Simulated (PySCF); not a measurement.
# C3H9NSi: electronic excitations at several levels of theory, part 2 of 2

PySCF 2.14.0. Atoms count from 0.

## 10. TDDFT and polarisability: wB97X-D/def2-SVPD

The job: settings as JSON, then the geometry in Å.

```
{"job": {"kind": "uv", "xc": "wB97X-D", "basis": "def2-SVPD", "ip": true}, "charge": 0, "multiplicity": 1}
C     -0.545885    -1.079377     0.344567
C     -1.329614     0.154497    -0.107761
N     -0.448775     1.293788     0.073851
Si     1.238378     0.892315     0.015988
C      0.899551    -0.959532    -0.162555
H     -1.034531    -2.005902     0.002478
H     -0.540773    -1.104534     1.447419
H     -1.648977     0.027522    -1.164156
H     -2.252694     0.261477     0.488897
H     -0.861901     2.212000    -0.011705
H      1.996580     1.279744     1.251127
H      1.994749     1.475802    -1.141569
H      0.963566    -1.224516    -1.231968
H      1.593817    -1.618310     0.379201
```

Method: TDDFT wB97X-D/def2-SVPD, vertical, gas phase, core orbitals frozen in the response.

Log:

```text
coarse grid: 11528 points
cycle   1  E = -463.6378322805  dE =  5.178e-01  |g| = 3.565e-01  |ddm| = 4.642e+00
cycle   2  E = -463.6459077230  dE = -8.075e-03  |g| = 3.357e-01  |ddm| = 8.612e-01
cycle   3  E = -463.6703063201  dE = -2.440e-02  |g| = 3.565e-02  |ddm| = 3.760e-01
cycle   4  E = -463.6706428473  dE = -3.365e-04  |g| = 1.539e-02  |ddm| = 9.122e-02
cycle   5  E = -463.6707031723  dE = -6.032e-05  |g| = 2.985e-03  |ddm| = 3.084e-02
cycle   6  E = -463.6707063057  dE = -3.133e-06  |g| = 7.020e-04  |ddm| = 1.270e-02
final grid: 104896 points
cycle   7  E = -463.7343559552  dE = -8.132e-05  |g| = 5.158e-03  |ddm| = 1.154e-01
cycle   8  E = -463.7343572322  dE = -1.277e-06  |g| = 5.067e-03  |ddm| = 1.820e-02
cycle   9  E = -463.7343627995  dE = -5.567e-06  |g| = 4.665e-04  |ddm| = 5.840e-03
cycle  10  E = -463.7343628591  dE = -5.960e-08  |g| = 2.358e-04  |ddm| = 1.709e-03
cycle  11  E = -463.7343628745  dE = -1.538e-08  |g| = 4.853e-05  |ddm| = 6.130e-04
cycle  12  E = -463.7343628754  dE = -8.509e-10  |g| = 1.294e-05  |ddm| = 1.712e-04
converged SCF energy = -463.7343628754

Static polarisability (au): isotropic 68.287, principal 61.003 67.059 76.800

Singlet excitations
state   eV       nm        f      main configurations
  1   6.0599    204.6   0.00474   H->L 0.53, H->L+1 0.42
  2   6.4471    192.3   0.01004   H->L+1 0.48, H->L 0.36
  3   7.3589    168.5   0.00157   H->L+3 0.39, H->L+2 0.28, H->L+5 0.13
  4   7.5460    164.3   0.00749   H->L+2 0.56, H->L+3 0.25
  5   7.8224    158.5   0.00456   H->L+4 0.71
  6   7.9643    155.7   0.03766   H->L+6 0.81
  7   8.1504    152.1   0.04822   H-1->L+1 0.44, H->L+7 0.32, H-1->L 0.08
  8   8.2194    150.8   0.06005   H-1->L+1 0.30, H->L+7 0.23, H->L+5 0.17
  9   8.2777    149.8   0.07927   H-1->L 0.57, H->L+7 0.23
 10   8.3710    148.1   0.03900   H->L+5 0.41, H-1->L+1 0.17, H->L+3 0.10

Triplet excitations (Tamm-Dancoff, eV): 5.8297 6.3484 7.2388 7.4474
Vertical ionisation energy (delta-SCF) = 8.6497 eV
```

Run time: 51 s. Hardware: 1 thread of Arm Neoverse V2, shared host; peak memory 0.84 GiB.

Key values: HOMO -8.40 eV, LUMO 2.24 eV; lowest singlet 6.06 eV.

## 11. Excited states and response: LC-wPBE/def2-SVPD

Same as in step 10 but for these lines:

```diff
@@ -1,2 +1,2 @@
-{"job": {"kind": "uv", "xc": "wB97X-D", "basis": "def2-SVPD", "ip": true}, "charge": 0, "multiplicity": 1}
+{"job": {"kind": "uv", "xc": "LC-wPBE", "basis": "def2-SVPD", "ip": true}, "charge": 0, "multiplicity": 1}
 C     -0.545885    -1.079377     0.344567
```

With the program's defaults for keys left out, this is: TDDFT LC-wPBE/def2-SVPD, vertical, gas phase, core orbitals frozen in the response.

Log:

```text
coarse grid: 11528 points
cycle   1  E = -463.4948125941  dE =  6.110e-01  |g| = 3.405e-01  |ddm| = 4.604e+00
cycle   2  E = -463.5133168404  dE = -1.850e-02  |g| = 2.620e-01  |ddm| = 7.198e-01
cycle   3  E = -463.5274266289  dE = -1.411e-02  |g| = 4.595e-02  |ddm| = 3.189e-01
cycle   4  E = -463.5280472839  dE = -6.207e-04  |g| = 1.183e-02  |ddm| = 1.073e-01
cycle   5  E = -463.5280854189  dE = -3.814e-05  |g| = 3.149e-03  |ddm| = 2.882e-02
cycle   6  E = -463.5280889387  dE = -3.520e-06  |g| = 6.978e-04  |ddm| = 1.090e-02
final grid: 104896 points
cycle   7  E = -463.6029384478  dE = -2.413e-05  |g| = 4.594e-03  |ddm| = 6.470e-02
cycle   8  E = -463.6029400270  dE = -1.579e-06  |g| = 4.047e-03  |ddm| = 1.027e-02
cycle   9  E = -463.6029436907  dE = -3.664e-06  |g| = 3.192e-04  |ddm| = 4.824e-03
cycle  10  E = -463.6029437189  dE = -2.824e-08  |g| = 1.777e-04  |ddm| = 9.777e-04
cycle  11  E = -463.6029437282  dE = -9.275e-09  |g| = 3.505e-05  |ddm| = 3.798e-04
cycle  12  E = -463.6029437288  dE = -6.409e-10  |g| = 9.558e-06  |ddm| = 1.295e-04
converged SCF energy = -463.6029437288

Static polarisability (au): isotropic 66.519, principal 59.677 65.316 74.563

Singlet excitations
state   eV       nm        f      main configurations
  1   6.4280    192.9   0.00406   H->L+1 0.49, H->L 0.40
  2   6.8630    180.7   0.01104   H->L 0.37, H->L+1 0.31, H->L+3 0.08
  3   7.7775    159.4   0.00350   H->L+3 0.28, H->L+5 0.20, H->L+4 0.16
  4   8.0276    154.4   0.01240   H->L+2 0.58, H->L+3 0.14
  5   8.3120    149.2   0.00657   H->L+4 0.47, H->L+7 0.15, H->L+8 0.11
  6   8.4470    146.8   0.04079   H->L+6 0.64
  7   8.5463    145.1   0.05666   H-1->L+1 0.46, H->L+7 0.16
  8   8.6859    142.7   0.05603   H-1->L 0.32, H-1->L+1 0.29, H->L+7 0.14
  9   8.7279    142.1   0.10797   H->L+7 0.34, H-1->L 0.25
 10   8.8950    139.4   0.01589   H-2->L+1 0.28, H->L+3 0.11, H->L+5 0.10

Triplet excitations (Tamm-Dancoff, eV): 6.0674 6.6129 7.4910 7.7465
Vertical ionisation energy (delta-SCF) = 8.7865 eV
```

It took 60 s on 1 thread of Arm Neoverse V2, shared host; peak memory 0.81 GiB.

In short: HOMO -9.25 eV, LUMO 2.34 eV; lowest singlet 6.43 eV.

## 12. TDDFT and polarisability: PBE0/6-31G*

Same as in step 11 but for these lines:

```diff
@@ -1,2 +1,2 @@
-{"job": {"kind": "uv", "xc": "LC-wPBE", "basis": "def2-SVPD", "ip": true}, "charge": 0, "multiplicity": 1}
+{"job": {"kind": "uv", "xc": "PBE0", "basis": "6-31G*"}, "charge": 0, "multiplicity": 1}
 C     -0.545885    -1.079377     0.344567
```

Level: TDDFT PBE0/6-31G*, vertical, gas phase, core orbitals frozen in the response.

Log:

```text
coarse grid: 11528 points
cycle   1  E = -463.6421123229  dE =  4.139e-01  |g| = 4.473e-01  |ddm| = 3.216e+00
cycle   2  E = -463.6055116680  dE =  3.660e-02  |g| = 5.946e-01  |ddm| = 1.007e+00
cycle   3  E = -463.6917974030  dE = -8.629e-02  |g| = 4.279e-02  |ddm| = 6.055e-01
cycle   4  E = -463.6920816990  dE = -2.843e-04  |g| = 2.541e-02  |ddm| = 6.327e-02
cycle   5  E = -463.6922373118  dE = -1.556e-04  |g| = 3.702e-03  |ddm| = 2.610e-02
cycle   6  E = -463.6922406349  dE = -3.323e-06  |g| = 3.292e-04  |ddm| = 3.955e-03
final grid: 104896 points
cycle   7  E = -463.6409296350  dE = -1.743e-05  |g| = 7.695e-03  |ddm| = 1.762e-02
cycle   8  E = -463.6409189550  dE =  1.068e-05  |g| = 1.021e-02  |ddm| = 1.720e-02
cycle   9  E = -463.6409451688  dE = -2.621e-05  |g| = 5.774e-04  |ddm| = 9.747e-03
cycle  10  E = -463.6409452357  dE = -6.689e-08  |g| = 2.179e-04  |ddm| = 6.607e-04
cycle  11  E = -463.6409452460  dE = -1.028e-08  |g| = 3.284e-05  |ddm| = 2.098e-04
cycle  12  E = -463.6409452462  dE = -2.468e-10  |g| = 1.107e-05  |ddm| = 4.670e-05
converged SCF energy = -463.6409452462

Static polarisability (au): isotropic 57.602, principal 51.033 55.232 66.540

Singlet excitations
state   eV       nm        f      main configurations
  1   5.8825    210.8   0.00742   H->L 0.99
  2   6.8375    181.3   0.00052   H->L+1 0.98
  3   7.9405    156.1   0.00274   H->L+2 0.87
  4   8.1191    152.7   0.08938   H-1->L 0.90
  5   8.4425    146.9   0.03248   H->L+3 0.84
  6   8.5380    145.2   0.01055   H->L+4 0.47, H-2->L 0.41
  7   8.5813    144.5   0.00455   H-2->L 0.50, H->L+4 0.40
  8   8.7681    141.4   0.09873   H->L+5 0.88
  9   8.9297    138.8   0.03441   H-1->L+1 0.76, H->L+6 0.16
 10   9.0015    137.7   0.03807   H->L+6 0.64, H-1->L+1 0.18

Triplet excitations (Tamm-Dancoff, eV): 5.5597 6.6442 7.3888 7.5867
```

Run time: 9.8 s. Hardware: 1 thread of Arm Neoverse V2, shared host; peak memory 0.56 GiB.

This run: HOMO -6.22 eV, LUMO 1.13 eV; lowest singlet 5.88 eV.

## 13. Run by run: electronic excitations

Excitations and ground-state properties, with basis size and wall time:

| run | lowest singlet (eV) | brightest (eV) | f | gap (eV) | α (Å³) | μ (D) | functions | time |
| --- | --- | --- | --- | --- | --- | --- | --- | --- |
| HF/def2-SVPD | 7.02 | 9.67 | 0.100 | 12.46 | 9.48 | 0.85 | 176 | 11 s |
| LDA/def2-SVPD | 5.03 | 7.02 | 0.068 | 4.94 | 10.85 | 1.01 | 176 | 31 s |
| PBE/def2-SVPD | 5.07 | 7.06 | 0.077 | 5.02 | 10.67 | 0.99 | 176 | 48 s |
| B3LYP/def2-SVPD | 5.56 | 7.72 | 0.091 | 6.62 | 10.31 | 0.92 | 176 | 42 s |
| PBE0/def2-SVPD | 5.73 | 7.90 | 0.095 | 7.11 | 10.23 | 0.95 | 176 | 43 s |
| BHandHLYP/def2-SVPD | 6.19 | 8.49 | 0.111 | 8.92 | 9.90 | 0.88 | 176 | 43 s |
| CAM-B3LYP/def2-SVPD | 5.89 | 8.17 | 0.116 | 9.18 | 10.12 | 0.90 | 176 | 53 s |
| wB97X-D/def2-SVPD | 6.06 | 8.28 | 0.079 | 10.64 | 10.12 | 0.94 | 176 | 51 s |
| LC-wPBE/def2-SVPD | 6.43 | 8.73 | 0.108 | 11.59 | 9.86 | 0.94 | 176 | 60 s |
| PBE0/6-31G* | 5.88 | 8.77 | 0.099 | 7.35 | 8.54 | 0.98 | 92 | 9.8 s |

## 14. Summary of results

What follows sums up all 2 parts.

| quantity | value |
| --- | --- |
| point group | C1 |
| rotational constants (main isotopes) | 5.94, 4.27, 2.76 GHz |
| lowest singlet (HF/def2-SVPD) | 7.02 eV (177 nm), f = 0.003 |
| brightest single state of those computed | state 9, 9.67 eV, f = 0.100 |
| lowest triplet | 6.58 eV |
| vertical ionisation energy (ΔSCF) | 7.54 eV |
| range of the lowest singlet | 5.03 to 7.02 eV |

Single values in the summary come from the first run of each kind that ended normally (HF/def2-SVPD), which need not be the best level. Over 4 steps the energy fell by 0.202 eV; of the close pairs, Si3–H11 changed most, 1.448 to 1.501 Å. No frequency check was run at this level, so the end point may be a saddle. The first singlet state (HOMO→LUMO 0.42, HOMO→LUMO+1 0.34) lies at 7.02 eV and is weak; of the 10 states computed, the strongest absorption comes from state 9 at 9.67 eV. The lowest triplet lies 0.44 eV below the lowest singlet (triplets in Tamm-Dancoff, singlets in full TDDFT). At HF/def2-SVPD, the highest states lie near or above the ionisation energy, where they hang on the basis. ΔSCF puts the ionisation energy at 7.54 eV, 2.29 eV below −ε(HOMO). The lowest singlet runs from 5.03 eV (LDA/def2-SVPD) to 7.02 eV (HF/def2-SVPD), while the orbital gap spans 4.94 to 12.46 eV. The lowest state need not be the same one in every run. The runs solved for a few states only, so the brightest column depends on that window.
